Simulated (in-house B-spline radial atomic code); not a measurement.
# Ac³⁺: a fraction of an electron removed from 5p, part 2 of 2

Aim: the energy of Ac³⁺ as a fraction of an electron is removed from 5p, to see how far it bends away from a straight line.

Calculated with an in-house B-spline radial atomic code; scalar-relativistic (X2C) OLYP, spin-polarised. Aim: the energy of Ac³⁺ as a fraction of an electron is removed from 5p, to see how far it bends away from a straight line. The steps go on from the part before.

## 10. 0.79 electron removed from 5p

Settings of the run:

```ini
Z = 89
electrons = 85.21
configuration = [Kr] 4d10 4f14 5s2 5p5.21 5d10 6s2 6p6
hamiltonian = x2c
method = optx,lyp
spin_polarised = True
nucleus = fermi
rms_radius = 5.669742287528599
mass_number = 227
atomic_mass = 227.027750594
speed_of_light = 137.035999084
```

From the record:

```text
status: converged
scf [iteration, energy, orbital gradient]:
  - [1, -25708.2045639, 1.23]
  - [2, -25712.0801078, 0.243]
  - [3, -25713.0527574, 0.0562]
  - [4, -25713.1154079, 0.0179]
  - [5, -25713.1204226, 0.00636]
  - [6, -25713.1214615, 0.00091]
  - [7, -25713.1214794, 0.000201]
  - [8, -25713.1214805, 2.24e-05]
  - [9, -25713.1214805, 1.47e-06]
  - [10, -25713.1214805, 1.2e-07]
energy [hartree]: {"total": -25713.1214805, "kinetic": 30976.2663539, "nuclear": -65799.9163686, "coulomb": 9574.65208338, "xc": -464.12354914}
orbitals [hartree, bohr; first row names the columns]:
  - ["name", "occ", "eps", "<r>"]
  - ["1s up", 1.0, -3916.7075, 0.013413]
  - ["1s down", 1.0, -3916.7, 0.013413]
  - ["2s up", 1.0, -724.48496, 0.059223]
  - ["2s down", 1.0, -724.48069, 0.059223]
  - ["2p up", 3.0, -613.29921, 0.054826]
  - ["2p down", 3.0, -613.29237, 0.054827]
  - ["3s up", 1.0, -181.93445, 0.15462]
  - ["3s down", 1.0, -181.92954, 0.15462]
  - ["3p up", 3.0, -150.6114, 0.15762]
  - ["3p down", 3.0, -150.60581, 0.15762]
  - ["3d up", 5.0, -120.11058, 0.14408]
  - ["3d down", 5.0, -120.10524, 0.14408]
  - ["4s up", 1.0, -46.367403, 0.33759]
  - ["4s down", 1.0, -46.360007, 0.33758]
  - ["4p up", 3.0, -36.041295, 0.36094]
  - ["4p down", 3.0, -36.033475, 0.3609]
  - ["4d up", 5.0, -24.62977, 0.37707]
  - ["4d down", 5.0, -24.620771, 0.37698]
  - ["4f up", 7.0, -12.606311, 0.37811]
  - ["4f down", 7.0, -12.595926, 0.37791]
  - ["5s up", 1.0, -11.095359, 0.71197]
  - ["5s down", 1.0, -11.058244, 0.71205]
  - ["5p up", 3.0, -7.9285088, 0.79651]
  - ["5p down", 2.21, -7.8924101, 0.79711]
  - ["5d up", 5.0, -4.3435591, 0.94511]
  - ["5d down", 5.0, -4.3142238, 0.94727]
  - ["6s up", 1.0, -2.7145628, 1.5471]
  - ["6s down", 1.0, -2.710036, 1.5492]
  - ["6p up", 3.0, -1.9068343, 1.8357]
  - ["6p down", 3.0, -1.9042159, 1.8378]
sum_r [bohr^k]: {"-1": 775.8605, "1": 44.22697, "2": 48.58072}
energy_minus_base [hartree]: 5.99775698
```

It took 0.23 s on 1 thread, shared host.

## 11. 0.94 electron removed from 5p

Changes to the settings of step 10:

```diff
@@ -1,4 +1,4 @@
 Z = 89
-electrons = 85.21
-configuration = [Kr] 4d10 4f14 5s2 5p5.21 5d10 6s2 6p6
+electrons = 85.06
+configuration = [Kr] 4d10 4f14 5s2 5p5.06 5d10 6s2 6p6
 hamiltonian = x2c
```

From the record:

```text
status: converged
scf [iteration, energy, orbital gradient]:
  - [1, -25706.5957465, 1.23]
  - [2, -25710.7548492, 0.263]
  - [3, -25711.8535381, 0.0595]
  - [4, -25711.9222831, 0.0191]
  - [5, -25711.9278067, 0.00672]
  - [6, -25711.9289431, 0.000932]
  - [7, -25711.928961, 0.000229]
  - [8, -25711.9289623, 2.11e-05]
  - [9, -25711.9289623, 1.33e-06]
  - [10, -25711.9289623, 1.17e-07]
energy [hartree]: {"total": -25711.9289623, "kinetic": 30974.9391642, "nuclear": -65786.6004497, "coulomb": 9563.68344416, "xc": -463.951120973}
orbitals [hartree, bohr; first row names the columns]:
  - ["name", "occ", "eps", "<r>"]
  - ["1s up", 1.0, -3916.8574, 0.013413]
  - ["1s down", 1.0, -3916.8484, 0.013413]
  - ["2s up", 1.0, -724.62846, 0.059223]
  - ["2s down", 1.0, -724.62337, 0.059223]
  - ["2p up", 3.0, -613.44336, 0.054826]
  - ["2p down", 3.0, -613.43521, 0.054826]
  - ["3s up", 1.0, -182.07475, 0.15462]
  - ["3s down", 1.0, -182.0689, 0.15462]
  - ["3p up", 3.0, -150.75177, 0.15761]
  - ["3p down", 3.0, -150.7451, 0.15761]
  - ["3d up", 5.0, -120.25095, 0.14408]
  - ["3d down", 5.0, -120.24459, 0.14408]
  - ["4s up", 1.0, -46.505108, 0.33758]
  - ["4s down", 1.0, -46.496292, 0.33757]
  - ["4p up", 3.0, -36.178648, 0.36093]
  - ["4p down", 3.0, -36.169325, 0.36088]
  - ["4d up", 5.0, -24.766798, 0.37704]
  - ["4d down", 5.0, -24.756064, 0.37694]
  - ["4f up", 7.0, -12.743103, 0.37805]
  - ["4f down", 7.0, -12.730712, 0.3778]
  - ["5s up", 1.0, -11.222731, 0.71148]
  - ["5s down", 1.0, -11.178308, 0.71157]
  - ["5p up", 3.0, -8.0511665, 0.79557]
  - ["5p down", 2.06, -8.0079396, 0.79628]
  - ["5d up", 5.0, -4.4576411, 0.94253]
  - ["5d down", 5.0, -4.4224514, 0.94508]
  - ["6s up", 1.0, -2.7994051, 1.5397]
  - ["6s down", 1.0, -2.7939487, 1.5422]
  - ["6p up", 3.0, -1.9823256, 1.8226]
  - ["6p down", 3.0, -1.9791348, 1.8251]
sum_r [bohr^k]: {"-1": 775.7113, "1": 43.98472, "2": 48.03297}
energy_minus_base [hartree]: 7.1902752
```

It took 0.24 s on 1 thread, shared host.

## 12. 1 electron removed from 5p

Changes to the settings of step 11:

```diff
@@ -1,4 +1,4 @@
 Z = 89
-electrons = 85.06
-configuration = [Kr] 4d10 4f14 5s2 5p5.06 5d10 6s2 6p6
+electrons = 85.0
+configuration = [Kr] 4d10 4f14 5s2 5p5 5d10 6s2 6p6
 hamiltonian = x2c
```

From the record:

```text
status: converged
scf [iteration, energy, orbital gradient]:
  - [1, -25705.9338321, 1.23]
  - [2, -25710.2162374, 0.272]
  - [3, -25711.3687741, 0.0608]
  - [4, -25711.4401513, 0.0196]
  - [5, -25711.4458971, 0.00687]
  - [6, -25711.4470754, 0.000942]
  - [7, -25711.4470932, 0.000241]
  - [8, -25711.4470947, 2.07e-05]
  - [9, -25711.4470947, 1.28e-06]
  - [10, -25711.4470947, 1.15e-07]
energy [hartree]: {"total": -25711.4470947, "kinetic": 30974.4031097, "nuclear": -65781.2495413, "coulomb": 9559.2813644, "xc": -463.882027491}
orbitals [hartree, bohr; first row names the columns]:
  - ["name", "occ", "eps", "<r>"]
  - ["1s up", 1.0, -3916.9176, 0.013413]
  - ["1s down", 1.0, -3916.908, 0.013413]
  - ["2s up", 1.0, -724.68612, 0.059223]
  - ["2s down", 1.0, -724.6807, 0.059223]
  - ["2p up", 3.0, -613.50129, 0.054826]
  - ["2p down", 3.0, -613.4926, 0.054826]
  - ["3s up", 1.0, -182.13112, 0.15462]
  - ["3s down", 1.0, -182.12489, 0.15462]
  - ["3p up", 3.0, -150.80816, 0.15761]
  - ["3p down", 3.0, -150.80106, 0.15761]
  - ["3d up", 5.0, -120.30735, 0.14408]
  - ["3d down", 5.0, -120.30057, 0.14408]
  - ["4s up", 1.0, -46.560427, 0.33758]
  - ["4s down", 1.0, -46.551042, 0.33757]
  - ["4p up", 3.0, -36.233826, 0.36092]
  - ["4p down", 3.0, -36.223899, 0.36088]
  - ["4d up", 5.0, -24.821845, 0.37703]
  - ["4d down", 5.0, -24.810414, 0.37692]
  - ["4f up", 7.0, -12.798054, 0.37802]
  - ["4f down", 7.0, -12.784857, 0.37776]
  - ["5s up", 1.0, -11.273886, 0.71128]
  - ["5s down", 1.0, -11.226515, 0.71138]
  - ["5p up", 3.0, -8.1004317, 0.79519]
  - ["5p down", 2.0, -8.0543273, 0.79595]
  - ["5d up", 5.0, -4.503482, 0.94151]
  - ["5d down", 5.0, -4.4659236, 0.94421]
  - ["6s up", 1.0, -2.8335246, 1.5368]
  - ["6s down", 1.0, -2.8276902, 1.5394]
  - ["6p up", 3.0, -2.0127157, 1.8175]
  - ["6p down", 3.0, -2.0092891, 1.8202]
sum_r [bohr^k]: {"-1": 775.6513, "1": 43.88863, "2": 47.81783}
energy_minus_base [hartree]: 7.6721428
```

Wall time 0.23 s (1 thread, shared host).

## 13. Energy against the fraction

The summary covers parts 1 to 2.

| fraction | energy change (eV) | less the straight line (eV) | level 5p down (eV) | sum of <r²> (bohr²) |
| --- | --- | --- | --- | --- |
| 0 | 0.0000 | 0.0000 | -198.51 | 51.731 |
| 0.05 | 9.9506 | -0.4878 | -199.52 | 51.517 |
| 0.24 | 48.2265 | -1.8782 | -203.39 | 50.722 |
| 0.31 | 62.5139 | -2.2046 | -204.82 | 50.437 |
| 0.45 | 91.3906 | -2.5557 | -207.70 | 49.878 |
| 0.5 | 101.8016 | -2.5833 | -208.74 | 49.682 |
| 0.62 | 126.9989 | -2.4383 | -211.22 | 49.219 |
| 0.7 | 143.9631 | -2.1756 | -212.89 | 48.916 |
| 0.79 | 163.2073 | -1.7207 | -214.76 | 48.581 |
| 0.94 | 195.6574 | -0.5861 | -217.91 | 48.033 |
| 1 | 208.7696 | 0.0000 | -219.17 | 47.818 |

**Reading.** From fraction 0 to 1 the energy changes by 208.770 eV. It sags under the straight line by up to 2.58 eV (at 0.5). Slater's transition state, the slope from the orbital energy at fraction 0.5 (Janak's theorem), gives 208.736 eV for the whole step.
